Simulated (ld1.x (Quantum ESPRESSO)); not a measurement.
**Changing the settings of a PAW potential for K**

Aim: generate and test one potential in full, then change one design choice at a time and see what happens to hardness, ghosts and transferability.

Program: ld1.x (Quantum ESPRESSO) 7.5. Reference atom: PBEsol, non-relativistic, spherical and spin-unpolarised. All values are calculated.

2 further runs of the same task are left out: 1 that didn't finish, 1 set aside as unsound or not needed.

## 1. The design

Typed settings, in words:

| Property | Result |
| --- | --- |
| element | potassium (K, Z = 19) |
| type | PAW |
| frozen core | [Ne] |
| valence charge | 9 |
| reference configuration | 3s2 3p6 4s1 4p0 |
| partial waves | 3s (bound): rcut 2.20, rcutus 2.30 bohr; 4s (bound): rcut 2.20, rcutus 2.30 bohr; 3p (bound): rcut 2.00, rcutus 2.30 bohr; 4p (bound, empty): rcut 2.00, rcutus 2.30 bohr; 3d channel at 0.4 Ry: rcut 1.40, rcutus 1.80 bohr |
| local potential | all-electron potential smoothed inside 1.85 bohr (lloc = -1) |
| core correction | Bessel-smoothed model core inside 1.30 bohr |
| augmentation charge | PSQ, inside the norm-conserving radii |

The nodes and maxima of the atom's own shells, from an earlier all-electron run, set the scale for the radii.

All-electron outer shells of the reference configuration (PBEsol, non-relativistic, ld1.x):

| shell | level (eV) | outermost node (bohr) | outermost maximum (bohr) |
| --- | --- | --- | --- |
| 2s | -349.96 | 0.11 | 0.32 |
| 2p | -279.71 | – | 0.26 |
| 3s | -34.96 | 0.48 | 1.08 |
| 3p | -18.83 | 0.45 | 1.15 |
| 4s | -2.29 | 1.59 | 4.23 |
| 4p | -0.80 | 1.88 | 5.71 |

## 2. Generation of the first potential

K.in reads:

```
 &input
   title='K', zed=19., rel=0, dft='PBESOL', iswitch=3,
   config='[Ar] 3d-2 4s1 4p0',
   nld=3, rlderiv=2.50, eminld=-5.0, emaxld=5.0, deld=0.02
 /
 &inputp
   pseudotype=3, lpaw=.true., tm=.true., lloc=-1, rcloc=1.85,
   nlcc=.true., new_core_ps=.true., rcore=1.30,
   which_augfun='PSQ', rmatch_augfun_nc=.true.,
   file_pseudopw='K.UPF', file_wfcaegen='ae.wfc', file_wfcncgen='nc.wfc', file_beta='beta', file_chi='chi', file_wfcusgen='us.wfc'
 /
5
3S  1  0   2.00   0.00  2.20  2.30  0.0
4S  2  0   1.00   0.00  2.20  2.30  0.0
3P  2  1   6.00   0.00  2.00  2.30  0.0
4P  3  1   0.00   0.00  2.00  2.30  0.0
3D  3  2  -2.00   0.40  1.40  1.80  0.0
 &test
   configts(1)='3s2 3p6 4s1 4p0'
 /
```

On the command line:

```bash
ld1.x < K.in > K.out
```

Output in K.out (without the banner and most projector matrices):

```text
     Program LD1 v.7.5

     !!!!!!!!!!!!!!!!!!! WARNING !!!!!!!!!!!!!!!!!!!!!!!
     Message from routine ld1_readin:
     US requires at least two energies per channel 3D
     !!!!!!!!!!!!!!!!!!!!!!!!!!!!!!!!!!!!!!!!!!!!!!!!!!!
     --------------------------- All-electron run ----------------------------

     K

     atomic number is 19.00
     dft =PBESOL   lsd =0 sic =0 latt =0  beta=0.20 tr2=1.0E-14
     Exchange-correlation= PBESOL
                           (   1   4  10   8   0   0   0)
     mesh =1165 r(mesh) = 100.03909 a.u. xmin = -7.00 dx = 0.01250
     1 Ry =  13.60569312 eV

     n l     nl                  e(Ry)          e(Ha)          e(eV)
     1 0     1S 1( 2.00)      -257.2431      -128.6216     -3499.9708
     2 0     2S 1( 2.00)       -25.7214       -12.8607      -349.9574
     2 1     2P 1( 6.00)       -20.5586       -10.2793      -279.7140
     3 0     3S 1( 2.00)        -2.5698        -1.2849       -34.9636
     3 1     3P 1( 6.00)        -1.3841        -0.6920       -18.8313
     4 0     4S 1( 1.00)        -0.1685        -0.0843        -2.2931
     4 1     4P 1( 0.00)        -0.0590        -0.0295        -0.8028

     final scf error:  7.5E-15 reached in  28 iterations

     Etot =   -1197.821871 Ry,    -598.910935 Ha,  -16297.196792 eV

     Ekin =    1196.366268 Ry,     598.183134 Ha,   16277.392305 eV
     Encl =   -2844.212317 Ry,   -1422.106158 Ha,  -38697.479956 eV
     Eh   =     514.786336 Ry,     257.393168 Ha,    7004.024908 eV
     Exc  =     -64.762158 Ry,     -32.381079 Ha,    -881.134049 eV

     normalization and overlap integrals

     s(1S/1S) =  1.000000  <r> =   0.0816  <r2> =    0.0089  r(max) =   0.0533
     s(2S/2S) =  1.000000  <r> =   0.3905  <r2> =    0.1807  r(max) =   0.3224
     s(2P/2P) =  1.000000  <r> =   0.3516  <r2> =    0.1533  r(max) =   0.2640
     s(3S/3S) =  1.000000  <r> =   1.2760  <r2> =    1.8864  r(max) =   1.0839
     s(3P/3P) =  1.000000  <r> =   1.4360  <r2> =    2.4536  r(max) =   1.1538
     s(4S/4S) =  1.000000  <r> =   5.0452  <r2> =   29.3810  r(max) =   4.2336
     s(4P/4P) =  1.000000  <r> =   7.0629  <r2> =   58.1108  r(max) =   5.7148

     ------------------------ End of All-electron run ------------------------

     --------------------- Generating PAW atomic setup --------------------

      Generating local potential from pseudized AE potential:
      Matching radius rcloc =   1.8500

      Local pseudo, rcloc= 1.832 Estimated cut-off energy=     7.37 Ry

      Computing core charge for nlcc:

       r > 1.31 : true rho core
      Core charge pseudized with two Bessel functions
      Integrated core pseudo-charge :   0.25
      Wfc-us  3S rcutus= 2.295  Estimated cut-off energy=    10.42 Ry
      Wfc-us  4S rcutus= 2.295  Estimated cut-off energy=    21.49 Ry
      Wfc-us  3P rcutus= 2.295  Estimated cut-off energy=    15.84 Ry
      Wfc-us  4P rcutus= 2.295  Estimated cut-off energy=    29.17 Ry
      Wfc-us  3D rcutus= 1.787  Estimated cut-off energy=    35.35 Ry

     Required augmentation: PSQ   radius:    2.300000

     Q pseudized with Bessel functions
     Expected ecutrho=     214.5968 due to l1=  2   l2=  2

     Estimated PAW energy = -110.903691 Ryd

     The PAW screened D coefficients
     1.20713     1.13960     0.00000     0.00000     0.00000
     1.13960     0.47254     0.00000     0.00000     0.00000
     0.00000     0.00000    -0.60754     0.01823     0.00000
     0.00000     0.00000     0.01823    -0.01523     0.00000
     0.00000     0.00000     0.00000     0.00000    -0.24055

     The PAW descreened D coefficients (US)
     2.04704     0.09846     0.00000     0.00000     0.00000
     0.09846    -0.19414     0.00000     0.00000     0.00000
     0.00000     0.00000     3.47512     0.07880     0.00000
     0.00000     0.00000     0.07880    -0.13968     0.00000
     0.00000     0.00000     0.00000     0.00000     0.24968

     ------------------- End of pseudopotential generation -------------------

     [... the all-electron block is printed once more ...]


     Computing logarithmic derivative in   2.48887
     Computing logarithmic derivative in   2.48887
     Computing the partial wave expansion
     R is outside the sphere for l=    0 j= 0.00
     R is outside the sphere for l=    0 j= 0.00
     R is outside the sphere for l=    1 j= 0.00
     R is outside the sphere for l=    1 j= 0.00
     R is outside the sphere for l=    2 j= 0.00

     ---------------------- Testing the pseudopotential ----------------------

     K

     atomic number is 19.00   valence charge is  9.00
     dft = SLA  PW   PSX  PSC   lsd =0 sic =0 latt =0  beta=0.20 tr2=1.0E-14
     mesh =1165 r(mesh) = 100.03909 xmin = -7.00 dx = 0.01250

     n l     nl             e AE (Ry)        e PS (Ry)    De AE-PS (Ry)
     1 0     3S   1( 2.00)       -2.56978       -2.56978        0.00000
     2 1     3P   1( 6.00)       -1.38407       -1.38407        0.00000
     2 0     4S   1( 1.00)       -0.16854       -0.16854        0.00000
     3 1     4P   1( 0.00)       -0.05901       -0.05901        0.00000

     eps = 6.0E-15  iter =  1

     Etot =   -1197.821871 Ry,    -598.910935 Ha,  -16297.196792 eV
     Etotps =  -110.903691 Ry,     -55.451846 Ha,   -1508.921586 eV

     Ekin =      69.545799 Ry,      34.772899 Ha,     946.218794 eV
     Encl =    -161.154097 Ry,     -80.577048 Ha,   -2192.613188 eV
     Ehrt =      45.466765 Ry,      22.733383 Ha,     618.606856 eV
     Ecxc =     -64.762158 Ry,     -32.381079 Ha,    -881.134049 eV
     (Ecc =      -0.184200 Ry,      -0.092100 Ha,      -2.506173 eV)

     ---------------------- End of pseudopotential test ----------------------
```

Wall time 1.5 s (1 thread, shared host). This counts the later configuration tests of the new file too.

All-electron and pseudo partial waves u(r) = r·R(r), from the program's wave files:

```csv
r (bohr),3s AE,3s PS
0.115,-0.0394,0.1645
0.230,-0.4751,0.3233
0.345,-0.4046,0.4707
0.460,-0.0787,0.6020
0.575,0.2862,0.7132
0.690,0.5894,0.8013
0.805,0.8015,0.8644
0.920,0.9250,0.9023
1.035,0.9757,0.9154
1.150,0.9726,0.9057
1.265,0.9329,0.8760
1.380,0.8707,0.8298
1.495,0.7964,0.7711
1.610,0.7172,0.7042
1.725,0.6381,0.6329
1.840,0.5624,0.5612
1.955,0.4918,0.4920
2.070,0.4273,0.4276
2.185,0.3694,0.3694
2.300,0.3179,0.3179
2.415,0.2726,0.2726
2.530,0.2330,0.2330
2.645,0.1987,0.1987
2.760,0.1690,0.1690
2.875,0.1435,0.1435
2.990,0.1217,0.1217
```

## 3. Configuration tests

K.test.in reads:

```
 &input
   title='K', zed=19., rel=0, dft='PBESOL', iswitch=2,
   config='[Ar] 3d-2 4s1 4p0'
 /
 &test
   file_pseudo='K.UPF', nconf=6,
   configts(1)='3s2 3p6 4s1 4p0',
   configts(2)='3s2 3p6 4s0 4p0',
   configts(3)='3s2 3p6 4s0.5 4p0',
   configts(4)='3s2 3p6 4s0 4p1',
   configts(5)='3s2 3p5 4s1 4p0',
   configts(6)='3s1 3p6 4s1 4p0'
 /
```

On the command line:

```bash
ld1.x < K.test.in > K.test.out
```

K.test.out, the pseudopotential blocks, each with the warnings that came before it:

```text
     ---------------------- Testing the pseudopotential ----------------------

     K

     atomic number is 19.00   valence charge is  9.00
     dft =SLA  PW   PSX  PSC   lsd =0 sic =0 latt =0  beta=0.20 tr2=1.0E-14
     mesh =1165 r(mesh) = 100.03909 xmin = -7.00 dx = 0.01250

     n l     nl             e AE (Ry)        e PS (Ry)    De AE-PS (Ry)
     1 0     3S   1( 2.00)       -2.56978       -2.56978        0.00000
     2 1     3P   1( 6.00)       -1.38407       -1.38407        0.00000
     2 0     4S   1( 1.00)       -0.16854       -0.16854        0.00000
     3 1     4P   1( 0.00)       -0.05901       -0.05901        0.00000

     eps = 7.1E-15  iter =  1

     Etot =   -1197.821871 Ry,    -598.910935 Ha,  -16297.196792 eV
     Etotps =  -110.903691 Ry,     -55.451846 Ha,   -1508.921586 eV

     Ekin =      69.545799 Ry,      34.772899 Ha,     946.218794 eV
     Encl =    -161.154097 Ry,     -80.577048 Ha,   -2192.613188 eV
     Ehrt =      45.466765 Ry,      22.733383 Ha,     618.606856 eV
     Ecxc =     -64.762158 Ry,     -32.381079 Ha,    -881.134049 eV
     (Ecc =      -0.184200 Ry,      -0.092100 Ha,      -2.506173 eV)

     ---------------------- End of pseudopotential test ----------------------

     ---------------------- Testing the pseudopotential ----------------------

     K

     [...]
     n l     nl             e AE (Ry)        e PS (Ry)    De AE-PS (Ry)
     1 0     3S   1( 2.00)       -3.01430       -3.01416       -0.00015
     2 1     3P   1( 6.00)       -1.82583       -1.82426       -0.00157
     2 0     4S   1( 0.00)       -0.44373       -0.44342       -0.00031
     3 1     4P   1( 0.00)       -0.26937       -0.27065        0.00128

     eps = 5.7E-15  iter = 13

     Etot =   -1197.513178 Ry,    -598.756589 Ha,  -16292.996815 eV
     Etotps =  -110.595075 Ry,     -55.297537 Ha,   -1504.722649 eV
     dEtot_ae =       0.308693 Ry
     dEtot_ps =       0.308616 Ry,   Delta E=       0.000076 Ry

     [...]
     ---------------------- End of pseudopotential test ----------------------

     ---------------------- Testing the pseudopotential ----------------------

     K

     [...]
     n l     nl             e AE (Ry)        e PS (Ry)    De AE-PS (Ry)
     1 0     3S   1( 2.00)       -2.77557       -2.77563        0.00006
     2 1     3P   1( 6.00)       -1.58899       -1.58858       -0.00041
     2 0     4S   1( 0.50)       -0.30737       -0.30732       -0.00005
     3 1     4P   1( 0.00)       -0.17221       -0.17234        0.00013

     eps = 2.2E-15  iter = 12

     Etot =   -1197.703196 Ry,    -598.851598 Ha,  -16295.582139 eV
     Etotps =  -110.785020 Ry,     -55.392510 Ha,   -1507.306990 eV
     dEtot_ae =       0.118675 Ry
     dEtot_ps =       0.118671 Ry,   Delta E=       0.000004 Ry

     [...]
     ---------------------- End of pseudopotential test ----------------------

     ---------------------- Testing the pseudopotential ----------------------

     K

     [...]
     n l     nl             e AE (Ry)        e PS (Ry)    De AE-PS (Ry)
     1 0     3S   1( 2.00)       -2.67856       -2.67695       -0.00161
     2 1     3P   1( 6.00)       -1.49120       -1.48729       -0.00391
     2 0     4S   1( 0.00)       -0.21259       -0.21194       -0.00065
     3 1     4P   1( 1.00)       -0.10041       -0.10038       -0.00004

     eps = 8.2E-15  iter = 14

     Etot =   -1197.711598 Ry,    -598.855799 Ha,  -16295.696446 eV
     Etotps =  -110.793646 Ry,     -55.396823 Ha,   -1507.424354 eV
     dEtot_ae =       0.110273 Ry
     dEtot_ps =       0.110045 Ry,   Delta E=       0.000229 Ry

     [...]
     ---------------------- End of pseudopotential test ----------------------

     ---------------------- Testing the pseudopotential ----------------------

     K

     [...]
     n l     nl             e AE (Ry)        e PS (Ry)    De AE-PS (Ry)
     1 0     3S   1( 2.00)       -3.52871       -3.51846       -0.01025  !
     2 1     3P   1( 5.00)       -2.30719       -2.28633       -0.02087  !
     2 0     4S   1( 1.00)       -0.62898       -0.62343       -0.00554  !
     3 1     4P   1( 0.00)       -0.42387       -0.51824        0.09437  !

     eps = 7.9E-15  iter = 27

     Etot =   -1195.989575 Ry,    -597.994788 Ha,  -16272.267138 eV
     Etotps =  -109.079134 Ry,     -54.539567 Ha,   -1484.097230 eV
     dEtot_ae =       1.832296 Ry
     dEtot_ps =       1.824557 Ry,   Delta E=       0.007739 Ry

     [...]
     ---------------------- End of pseudopotential test ----------------------

     Warning: n=1, l=0 expected 0 nodes, found 1
     Warning: n=2, l=1 expected 0 nodes, found 1
     ---------------------- Testing the pseudopotential ----------------------

     K

     [...]
     n l     nl             e AE (Ry)        e PS (Ry)    De AE-PS (Ry)
     1 0     3S   1( 1.00)       -3.56684       -3.56724        0.00040
     2 1     3P   1( 6.00)       -2.34174       -2.33706       -0.00468
     2 0     4S   1( 1.00)       -0.63236       -0.63059       -0.00178
     3 1     4P   1( 0.00)       -0.42530       -0.48252        0.05722  !

     eps = 6.9E-15  iter = 53

     Etot =   -1194.766246 Ry,    -597.383123 Ha,  -16255.622899 eV
     Etotps =  -107.847039 Ry,     -53.923519 Ha,   -1467.333710 eV
     dEtot_ae =       3.055625 Ry
     dEtot_ps =       3.056652 Ry,   Delta E=      -0.001028 Ry

     [...]
     ---------------------- End of pseudopotential test ----------------------
```

Excitation and ionisation energies from 3s2 3p6 4s1 4p0, with the error of the potential. A star marks tests that logged a warning.

| valence configuration | charge | ΔE all-electron (eV) | error AE − PS (meV) |
| --- | --- | --- | --- |
| 3s2 3p6 4s0 4p0 | +1 | 4.200 | +1.0 |
| 3s2 3p6 4s0.5 4p0 | +0.5 | 1.615 | +0.1 |
| 3s2 3p6 4s0 4p1 | 0 | 1.500 | +3.1 |
| 3s2 3p5 4s1 4p0 | +1 | 24.930 | +105 |
| 3s1 3p6 4s1 4p0 * | +1 | 41.574 | -14 |

## 4. Does it scatter like the atom?

Taken from the files of the generation run. The phase is arctan(r·u′/u) with u = r·R, unwrapped, with energies in Ry. A pole is an energy at which the radial function vanishes at the test radius. The pseudo phase is shifted by a multiple of π to meet the all-electron one at the reference energy. Levels narrower than the energy grid can be missing from the poles. Left out: p, where the overlap operator is not positive , so their phases aren't trusted. The last column is the largest difference on the grid between −1 and +1 Ry.

| channel | radius (bohr) | reference (Ry) | poles AE | poles PS | window around the reference with phases within 0.05 rad (Ry) | largest difference near zero (rad) |
| --- | --- | --- | --- | --- | --- | --- |
| s | 2.49 | -0.17 | -2.38, 4.66 | -2.38, 4.99 | the whole range | 0.010 |
| d | 2.49 | 0.40 | 0.99 | 1.00 | below 2.2 | 0.008 |

Phases (rad) along the scan:

| E (Ry) | s AE | s PS | d AE | d PS |
| --- | --- | --- | --- | --- |
| -5.00 | 1.362 | 1.363 | 1.393 | 1.393 |
| -4.48 | 1.342 | 1.343 | 1.383 | 1.384 |
| -3.96 | 1.312 | 1.312 | 1.372 | 1.372 |
| -3.44 | 1.252 | 1.252 | 1.357 | 1.358 |
| -2.92 | 0.969 | 0.970 | 1.339 | 1.340 |
| -2.40 | -1.557 | -1.556 | 1.315 | 1.316 |
| -1.88 | -1.743 | -1.742 | 1.282 | 1.283 |
| -1.36 | -1.818 | -1.817 | 1.231 | 1.233 |
| -0.84 | -1.890 | -1.889 | 1.136 | 1.139 |
| -0.32 | -1.988 | -1.988 | 0.878 | 0.884 |
| 0.20 | -2.164 | -2.163 | -0.462 | -0.459 |
| 0.72 | -2.565 | -2.561 | -1.431 | -1.429 |
| 1.24 | -3.445 | -3.427 | -1.655 | -1.646 |
| 1.76 | -4.123 | -4.106 | -1.794 | -1.771 |
| 2.28 | -4.396 | -4.381 | -1.966 | -1.905 |
| 2.80 | -4.526 | -4.513 | -2.344 | -2.128 |
| 3.32 | -4.602 | -4.589 | -3.415 | -2.682 |
| 3.84 | -4.654 | -4.639 | -4.197 | -3.709 |
| 4.36 | -4.693 | -4.677 | -4.448 | -4.230 |
| 4.88 | -4.726 | -4.707 | -4.562 | -4.430 |

## 5. Cutoff and ghost test in a Bessel basis

This step uses the generator's waves and projectors in a separate script. Basis: spherical Bessel functions vanishing at 20 bohr, q² up to the cutoff; potential fixed at the reference.

No cutoffs are read. The overlap operator is not positive in p (lowest eigenvalue -0.893), so the test is not defined there. The ghost test is not conclusive.

## 6. Now with waves 3d channel at -0.15 Ry: rcut 1.40, rcutus 1.80 bohr

Changes to K.in since step 2:

```diff
@@ -16,3 +16,3 @@
 4P  3  1   0.00   0.00  2.00  2.30  0.0
-3D  3  2  -2.00   0.40  1.40  1.80  0.0
+3D  3  2  -2.00  -0.15  1.40  1.80  0.0
  &test
```

On the command line:

```bash
ld1.x < K.in > K.out
```

Output in K.out (without the banner and most projector matrices):

```text
     Program LD1 v.7.5

     !!!!!!!!!!!!!!!!!!! WARNING !!!!!!!!!!!!!!!!!!!!!!!
     Message from routine ld1_readin:
     US requires at least two energies per channel 3D
     !!!!!!!!!!!!!!!!!!!!!!!!!!!!!!!!!!!!!!!!!!!!!!!!!!!
     [... all-electron run as in step 2 ...]


     --------------------- Generating PAW atomic setup --------------------

      Generating local potential from pseudized AE potential:
      Matching radius rcloc =   1.8500

      Local pseudo, rcloc= 1.832 Estimated cut-off energy=     7.37 Ry

      Computing core charge for nlcc:

       r > 1.31 : true rho core
      Core charge pseudized with two Bessel functions
      Integrated core pseudo-charge :   0.25
      Wfc-us  3S rcutus= 2.295  Estimated cut-off energy=    10.42 Ry
      Wfc-us  4S rcutus= 2.295  Estimated cut-off energy=    21.49 Ry
      Wfc-us  3P rcutus= 2.295  Estimated cut-off energy=    15.84 Ry
      Wfc-us  4P rcutus= 2.295  Estimated cut-off energy=    29.17 Ry
      Wfc-us  3D rcutus= 1.787  Estimated cut-off energy=    34.01 Ry

     Required augmentation: PSQ   radius:    2.300000

     Q pseudized with Bessel functions
     Expected ecutrho=     226.4658 due to l1=  2   l2=  2

     Estimated PAW energy = -110.903691 Ryd

     The PAW screened D coefficients
     1.20713     1.13960     0.00000     0.00000     0.00000
     1.13960     0.47254     0.00000     0.00000     0.00000
     0.00000     0.00000    -0.60754     0.01823     0.00000
     0.00000     0.00000     0.01823    -0.01523     0.00000
     0.00000     0.00000     0.00000     0.00000    -0.22557

     The PAW descreened D coefficients (US)
     2.04704     0.09846     0.00000     0.00000     0.00000
     0.09846    -0.19414     0.00000     0.00000     0.00000
     0.00000     0.00000     3.47512     0.07880     0.00000
     0.00000     0.00000     0.07880    -0.13968     0.00000
     0.00000     0.00000     0.00000     0.00000    -0.81369

     ------------------- End of pseudopotential generation -------------------

     [... all-electron run as in step 2 ...]


     Computing logarithmic derivative in   2.48887
     Computing logarithmic derivative in   2.48887
     Computing the partial wave expansion
     R is outside the sphere for l=    0 j= 0.00
     R is outside the sphere for l=    0 j= 0.00
     R is outside the sphere for l=    1 j= 0.00
     R is outside the sphere for l=    1 j= 0.00
     R is outside the sphere for l=    2 j= 0.00

     ---------------------- Testing the pseudopotential ----------------------

     K

     atomic number is 19.00   valence charge is  9.00
     dft = SLA  PW   PSX  PSC   lsd =0 sic =0 latt =0  beta=0.20 tr2=1.0E-14
     mesh =1165 r(mesh) = 100.03909 xmin = -7.00 dx = 0.01250

     n l     nl             e AE (Ry)        e PS (Ry)    De AE-PS (Ry)
     1 0     3S   1( 2.00)       -2.56978       -2.56978        0.00000
     2 1     3P   1( 6.00)       -1.38407       -1.38407        0.00000
     2 0     4S   1( 1.00)       -0.16854       -0.16854        0.00000
     3 1     4P   1( 0.00)       -0.05901       -0.05901        0.00000

     eps = 6.0E-15  iter =  1

     Etot =   -1197.821871 Ry,    -598.910935 Ha,  -16297.196792 eV
     Etotps =  -110.903691 Ry,     -55.451846 Ha,   -1508.921586 eV

     Ekin =      69.545799 Ry,      34.772899 Ha,     946.218794 eV
     Encl =    -161.154097 Ry,     -80.577048 Ha,   -2192.613188 eV
     Ehrt =      45.466765 Ry,      22.733383 Ha,     618.606856 eV
     Ecxc =     -64.762158 Ry,     -32.381079 Ha,    -881.134049 eV
     (Ecc =      -0.184200 Ry,      -0.092100 Ha,      -2.506173 eV)

     ---------------------- End of pseudopotential test ----------------------
```

It took 1.4 s on 1 thread, shared host. This counts the later configuration tests of the new file too.

The new file went through the configuration test as well (its log is not shown).

The tests as a table, with energies relative to 3s2 3p6 4s1 4p0. A star marks tests that logged a warning.

| valence configuration | charge | ΔE all-electron (eV) | error AE − PS (meV) |
| --- | --- | --- | --- |
| 3s2 3p6 4s0 4p0 | +1 | 4.200 | +1.0 |
| 3s2 3p6 4s0.5 4p0 | +0.5 | 1.615 | +0.1 |
| 3s2 3p6 4s0 4p1 | 0 | 1.500 | +3.1 |
| 3s2 3p5 4s1 4p0 | +1 | 24.930 | +105 |
| 3s1 3p6 4s1 4p0 * | +1 | 41.574 | -14 |

Against the first potential, the largest test error stays at +105 meV and the overlap operator is still not positive definite.

(Part 1 of 2 ends here.)
